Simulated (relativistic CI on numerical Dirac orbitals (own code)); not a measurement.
# Sg XXVI (Sg²⁵⁺): levels and lines, part 2 of 2

What are the lowest levels and the strongest lines of Sg²⁵⁺? One CI run answers it; further runs change one setting each.

Calculated with an in-house relativistic CI code, version 4; Dirac-Coulomb-Breit CI, KLI orbitals optimised for each configuration. Earlier steps stand in the parts before.

## (3) Slater integrals scaled by 0.9

Settings, as recorded:

```ini
atom Sg  Z=106  charge=25  electrons=81
nucleus A=269  rms_radius_fm=5.9666
hamiltonian dirac-coulomb  breit=on  qed=on  c_scale=1
orbitals kli  potential=per-configuration
slater_scale 0.9
correlation none
mixing on
configurations
  [Xe] 4f14 5d10 5f 6s2
  [Xe] 4f14 5d10 5f2 6s
  [Xe] 4f14 5d10 5f 6s 6p
  [Xe] 4f14 5d10 6s2 6p
  [Xe] 4f14 5d10 5f 6s 6d
  [Xe] 4f14 5d10 5g 6s2
  [Xe] 4f14 5d9 5f2 6s2
  [Xe] 4f14 5d10 6s 6p2
  [Xe] 4f14 5d10 5f2 6d
  [Xe] 4f14 5d10 5f2 5g
  [Xe] 4f14 5d10 5f 6s 6f
  [Xe] 4f14 5d10 6s2 6d
  [Xe] 4f14 5d10 5f 5g 6s
  [Xe] 4f14 5d10 5f 6p 6d
  [Xe] 4f14 5d10 5f 6s 6g
  [Xe] 4f14 5d10 5f 5g 6p
  [Xe] 4f14 5d9 5f 5g 6s2
  [Xe] 4f14 5d10 6s2 7s
  [Xe] 4f14 5d10 5f 6s 7s
  [Kr] 4d10 4f14 5s2 5p5 5d10 5f2 6s2
  [Xe] 4f14 5d10 6s2 6f
  [Xe] 4f14 5d10 6s 6p 6f
  [Xe] 4f14 5d10 6s 6d2
  [Xe] 4f14 5d10 5f3
  [Xe] 4f14 5d9 5f4
  [Xe] 4f14 5d10 5f2 6p
  [Xe] 4f14 5d9 5f3 6p
  [Xe] 4f14 5d10 5f 6p2
  [Xe] 4f14 5d10 6p3
  [Xe] 4f14 5d10 5g 6p2
  [Xe] 4f14 5d9 5f2 6p2
  [Xe] 4f14 5d10 6s 6p 6d
  [Xe] 4f14 5d10 6p2 6d
  [Xe] 4f14 5d10 6p 6d2
  [Xe] 4f14 5d10 5g 6s 6p
  [Xe] 4f14 5d10 5g 6p 6d
end
```

Main fields:

```text
{
  "status": "converged",
  "levels [i, E_cm, J2, conf, term, w_term, w_jj]": [
    [0, 0, 7, "5p6 5d10 5f2 6s", "4H", 0.8473, 0.9768],
    [1, 2052.5991, 5, "5p6 5d10 5f 6s2", "2F*", 0.978, 0.978],
    [2, 7619.3463, 9, "5p6 5d10 5f2 6s", "4H", 0.5032, 0.9486],
    [3, 14123.875, 3, "5p6 5d10 5f2 6s", "4F", 0.7765, 0.9264],
    [4, 20077.835, 5, "5p6 5d10 5f2 6s", "4F", 0.5077, 0.9157],
    [5, 33772.08, 9, "5p6 5d10 5f3", "4I*", 0.659, 0.9508],
    [6, 44353.379, 11, "5p6 5d10 5f2 6s", "4H", 0.874, 0.9687],
    [7, 46972.037, 7, "5p6 5d10 5f 6s2", "2F*", 0.9782, 0.9782],
    [8, 47452.028, 9, "5p6 5d10 5f2 6s", "4H", 0.4432, 0.9585],
    [9, 49567.661, 7, "5p6 5d10 5f2 6s", "4F", 0.8312, 0.9875],
    [10, 54435.396, 1, "5p6 5d10 5f2 6s", "4P", 0.7049, 0.885],
    [11, 56114.063, 9, "5p6 5d10 5f2 6s", "2H", 0.5168, 0.9743],
    [12, 57010.394, 3, "5p6 5d10 5f3", "2D*", 0.3939, 0.9464],
    [13, 58182.402, 5, "5p6 5d10 5f2 6s", "4F", 0.4524, 0.9235],
    [14, 60196.191, 7, "5p6 5d10 5f2 6s", "2G", 0.45, 0.9549],
    [15, 67303.423, 13, "5p6 5d10 5f2 6s", "4H", 0.6559, 0.7141],
    "... 384 more rows left out ..."
  ],
  "n_levels_all": 6425,
  "total_energy [Ha]": -40382.838369,
  "configurations [conf, odd, states, E_av_cm, breit_Ha, qed_Ha, corr_Ha]": [
    ["5p6 5d10 5f 6s2", 1, 14, 45818.8, 64.02, 46.15, "-"],
    ["5p6 5d10 5f2 6s", 0, 182, 80422, 63.99, 46.13, "-"],
    ["5p6 5d10 5f 6s 6p", 0, 168, 660899, 64.02, 46.14, "-"],
    ["5p6 5d10 6s2 6p", 1, 6, 629914, 64.04, 46.16, "-"],
    ["5p6 5d10 5f 6s 6d", 1, 280, 1.37131e+06, 64, 46.13, "-"],
    ["5p6 5d10 6s2 5g", 0, 18, 1.49221e+06, 64.01, 46.15, "-"],
    ["5p6 5d9 5f2 6s2", 0, 910, 1.56709e+06, 64, 46.15, "-"],
    ["5p6 5d10 6s 6p2", 0, 30, 1.26414e+06, 64.04, 46.14, "-"],
    ["5p6 5d10 5f2 6d", 0, 910, 1.40695e+06, 63.98, 46.11, "-"],
    ["5p6 5d10 5f2 5g", 0, 1638, 1.56224e+06, 63.96, 46.11, "-"],
    ["5p6 5d10 5f 6s 6f", 0, 392, 2.02405e+06, 63.99, 46.13, "-"],
    ["5p6 5d10 6s2 6d", 0, 10, 1.35756e+06, 64.03, 46.15, "-"],
    ["5p6 5d10 5f 6s 5g", 1, 504, 1.51649e+06, 63.99, 46.13, "-"],
    ["5p6 5d10 5f 6p 6d", 0, 840, 2.00891e+06, 64, 46.12, "-"],
    "... 22 more rows left out ..."
  ]
}
```

Wall time 12 s (1 thread of Arm Neoverse V2, shared host).

Shifts of the excitation energies against the main run, counted from its lowest level (cm⁻¹): (levels that can't be paired are left out)

```
                             level  main run    shift
                     5f 6s2 2F°5/2    2931.4   -878.8
         5f2 6s [5f5/2^2 6s] J=9/2    8282.2   -662.8
                      5f2 6s 4F3/2   15343.9  -1220.0
         5f2 6s [5f5/2^2 6s] J=5/2     21876  -1797.9
              5f3 [5f5/2^3] J=9/2°     35022  -1250.2
                     5f2 6s 4H11/2     44336    +17.8
                     5f 6s2 2F°7/2     47893   -921.3
     5f2 6s [5f5/2 5f7/2 6s] J=9/2     48070   -618.4
                      5f2 6s 4F7/2     50228   -660.4
5f2 6s [5f5/2 5f7/2 6s] J=9/2 (ii)     57477  -1363.3
                      5f2 6s 4P1/2     59541  -5105.4
```

## (4) Without the Breit term

The settings differ from step 3 so:

```diff
@@ -2,5 +2,5 @@
 nucleus A=269  rms_radius_fm=5.9666
-hamiltonian dirac-coulomb  breit=on  qed=on  c_scale=1
+hamiltonian dirac-coulomb  breit=off  qed=on  c_scale=1
 orbitals kli  potential=per-configuration
-slater_scale 0.9
+slater_scale 1
 correlation none
```

Main fields:

```text
{
  "status": "converged",
  "levels [i, E_cm, J2, conf, term, w_term, w_jj]": [
    [0, 0, 5, "5p6 5d10 5f 6s2", "2F*", 0.9777, 0.9777],
    [1, 1351.8278, 7, "5p6 5d10 5f2 6s", "4H", 0.8517, 0.9738],
    [2, 9733.0125, 9, "5p6 5d10 5f2 6s", "4H", 0.5188, 0.9406],
    [3, 16640.551, 3, "5p6 5d10 5f2 6s", "4F", 0.7861, 0.9184],
    [4, 23220.665, 5, "5p6 5d10 5f2 6s", "4F", 0.5292, 0.902],
    [5, 40841.945, 9, "5p6 5d10 5f3", "4I*", 0.6716, 0.9445],
    [6, 46352.11, 7, "5p6 5d10 5f 6s2", "2F*", 0.9779, 0.9779],
    [7, 47165.798, 11, "5p6 5d10 5f2 6s", "4H", 0.8785, 0.965],
    [8, 50740.77, 9, "5p6 5d10 5f2 6s", "4H", 0.4265, 0.9519],
    [9, 52864.422, 7, "5p6 5d10 5f2 6s", "4F", 0.8357, 0.9856],
    [10, 60202.086, 9, "5p6 5d10 5f2 6s", "2H", 0.5237, 0.9702],
    [11, 60880.839, 1, "5p6 5d10 5f2 6s", "4P", 0.7239, 0.8699],
    [12, 62581.782, 5, "5p6 5d10 5f2 6s", "4F", 0.4309, 0.9116],
    [13, 64601.984, 7, "5p6 5d10 5f2 6s", "2G", 0.4637, 0.9487],
    [14, 66287.58, 3, "5p6 5d10 5f3", "4F*", 0.4018, 0.9392],
    [15, 71864.937, 13, "5p6 5d10 5f2 6s", "4H", 0.6984, 0.6708],
    "... 384 more rows left out ..."
  ],
  "n_levels_all": 6425,
  "total_energy [Ha]": -40446.864943,
  "configurations [conf, odd, states, E_av_cm, breit_Ha, qed_Ha, corr_Ha]": [
    ["5p6 5d10 5f 6s2", 1, 14, 48106.4, 64.02, 46.15, "-"],
    ["5p6 5d10 5f2 6s", 0, 182, 87992.5, 63.99, 46.13, "-"],
    ["5p6 5d10 5f 6s 6p", 0, 168, 663033, 64.02, 46.14, "-"],
    ["5p6 5d10 6s2 6p", 1, 6, 626645, 64.04, 46.16, "-"],
    ["5p6 5d10 5f 6s 6d", 1, 280, 1.37673e+06, 64, 46.13, "-"],
    ["5p6 5d10 6s2 5g", 0, 18, 1.49578e+06, 64.01, 46.15, "-"],
    ["5p6 5d9 5f2 6s2", 0, 910, 1.57402e+06, 64, 46.15, "-"],
    ["5p6 5d10 6s 6p2", 0, 30, 1.26071e+06, 64.04, 46.14, "-"],
    ["5p6 5d10 5f2 6d", 0, 910, 1.41766e+06, 63.98, 46.11, "-"],
    ["5p6 5d10 5f2 5g", 0, 1638, 1.57629e+06, 63.96, 46.11, "-"],
    ["5p6 5d10 5f 6s 6f", 0, 392, 2.03137e+06, 63.99, 46.13, "-"],
    ["5p6 5d10 6s2 6d", 0, 10, 1.3576e+06, 64.03, 46.15, "-"],
    ["5p6 5d10 5f 6s 5g", 1, 504, 1.52534e+06, 63.99, 46.13, "-"],
    ["5p6 5d10 5f 6p 6d", 0, 840, 2.01419e+06, 64, 46.12, "-"],
    "... 22 more rows left out ..."
  ],
  "ionisation_energy [eV]": 611.638
}
```

Run time: 11 s. Hardware: 1 thread of Arm Neoverse V2, shared host.

Shifts of the excitation energies against the main run, counted from its lowest level (cm⁻¹): (levels that can't be paired are left out)

```
                             level  main run    shift
                     5f 6s2 2F°5/2    2931.4  -4283.2
         5f2 6s [5f5/2^2 6s] J=9/2    8282.2    +99.0
                      5f2 6s 4F3/2   15343.9    -55.2
         5f2 6s [5f5/2^2 6s] J=5/2     21876     -6.9
              5f3 [5f5/2^3] J=9/2°     35022  +4467.8
                     5f2 6s 4H11/2     44336  +1478.4
                     5f 6s2 2F°7/2     47893  -2893.1
     5f2 6s [5f5/2 5f7/2 6s] J=9/2     48070  +1318.5
                      5f2 6s 4F7/2     50228  +1284.5
5f2 6s [5f5/2 5f7/2 6s] J=9/2 (ii)     57477  +1372.9
                      5f2 6s 4P1/2     59541    -11.8
```

## (5) The first 3 configurations alone

Settings, as recorded:

```ini
atom Sg  Z=106  charge=25  electrons=81
nucleus A=269  rms_radius_fm=5.9666
hamiltonian dirac-coulomb  breit=on  qed=on  c_scale=1
orbitals kli  potential=per-configuration
slater_scale 1
correlation none
mixing on
configurations
  [Xe] 4f14 5d10 5f 6s2
  [Xe] 4f14 5d10 5f2 6s
  [Xe] 4f14 5d10 5f 6s 6p
end
```

Main fields:

```text
{
  "status": "converged",
  "levels [i, E_cm, J2, conf, term, w_term, w_jj]": [
    [0, 0, 7, "5f2 6s", "4H", 0.8609, 0.978],
    [1, 8659.4117, 9, "5f2 6s", "4H", 0.5396, 0.938],
    [2, 10386.525, 5, "5f 6s2", "2F*", 1, 1],
    [3, 15601.646, 3, "5f2 6s", "4F", 0.7997, 0.9183],
    [4, 22386.267, 5, "5f2 6s", "4F", 0.5545, 0.8952],
    [5, 44427.271, 11, "5f2 6s", "4H", 0.891, 0.9674],
    [6, 48309.167, 9, "5f2 6s", "4H", 0.4073, 0.9527],
    [7, 50319.751, 7, "5f2 6s", "4F", 0.8432, 0.9909],
    [8, 55157.965, 7, "5f 6s2", "2F*", 1, 1],
    [9, 58157.353, 9, "5f2 6s", "2H", 0.5484, 0.9708],
    [10, 60741.524, 1, "5f2 6s", "4P", 0.7488, 0.8615],
    [11, 60767.842, 5, "5f2 6s", "2F", 0.4247, 0.9041],
    "... 38 more rows left out ..."
  ],
  "n_levels_all": 50,
  "total_energy [Ha]": -40382.793496,
  "configurations [conf, odd, states, E_av_cm, breit_Ha, qed_Ha, corr_Ha]": [
    ["5f 6s2", 1, 14, 35970.2, 64.02, 46.15, "-"],
    ["5f2 6s", 0, 182, 70573.4, 63.99, 46.13, "-"],
    ["5f 6s 6p", 0, 168, 651050, 64.02, 46.14, "-"]
  ]
}
```

Run time: 0.27 s. Hardware: 1 thread of Arm Neoverse V2, shared host.

Shifts of the excitation energies against the main run, counted from its lowest level (cm⁻¹): (levels that can't be paired are left out)

```
                             level  main run    shift
                     5f 6s2 2F°5/2    2931.4  +7455.2
         5f2 6s [5f5/2^2 6s] J=9/2    8282.2   +377.3
                      5f2 6s 4F3/2   15343.9   +257.8
         5f2 6s [5f5/2^2 6s] J=5/2     21876   +510.5
                     5f2 6s 4H11/2     44336    +91.7
                     5f 6s2 2F°7/2     47893  +7264.6
     5f2 6s [5f5/2 5f7/2 6s] J=9/2     48070   +238.7
                      5f2 6s 4F7/2     50228    +91.7
5f2 6s [5f5/2 5f7/2 6s] J=9/2 (ii)     57477   +680.0
                      5f2 6s 4P1/2     59541  +1200.8
     5f2 6s [5f5/2 5f7/2 6s] J=5/2     60113   +654.5
```

## (6) The runs side by side

This closing draws on all 2 parts.

| run | time | mean size of shift, levels followed (cm⁻¹) | lowest level |
| --- | --- | --- | --- |
| main run | 12 s | 0 | 5f2 6s 4H7/2 |
| Slater integrals scaled by 0.9 | 12 s | 1318 | 5f2 6s 4H7/2 |
| without the Breit term | 11 s | 1570 | 5f 6s2 2F°5/2 |
| the first 3 configurations alone | 0.27 s | 1711 | 5f2 6s 4H7/2 |

## (7) What came out

| quantity | value |
| --- | --- |
| lowest level | 5f2 6s 4H7/2 |
| first excitation | 5f 6s2 2F°5/2, 2931.4 cm⁻¹ |
| lowest level of the other parity | 5f 6s2 2F°5/2, 2931.4 cm⁻¹ |
| levels in the model | 6425 |
| fastest E1 line (by rate) to the lowest level among the lowest 400 of 6425 levels | 6.900 nm, from 5f 6s 5g 4H°7/2 |

The lowest level is 5f2 6s 4H7/2, 85 % pure in LS and 97 % in jj coupling; over the low levels the means are 67 and 94 %, so jj coupling describes them better. Of the changes tried, the run «the first 3 configurations alone» moves the low levels most, by 1711 cm⁻¹ on average. The computed lowest level is not of the first configuration typed, so it may not be the ion's true ground level. Low levels that differ in the count of f electrons can be misplaced by several ten thousand cm⁻¹. The first configuration was taken from a lighter ion with as many electrons. Lifetimes count radiative decay inside the model alone.
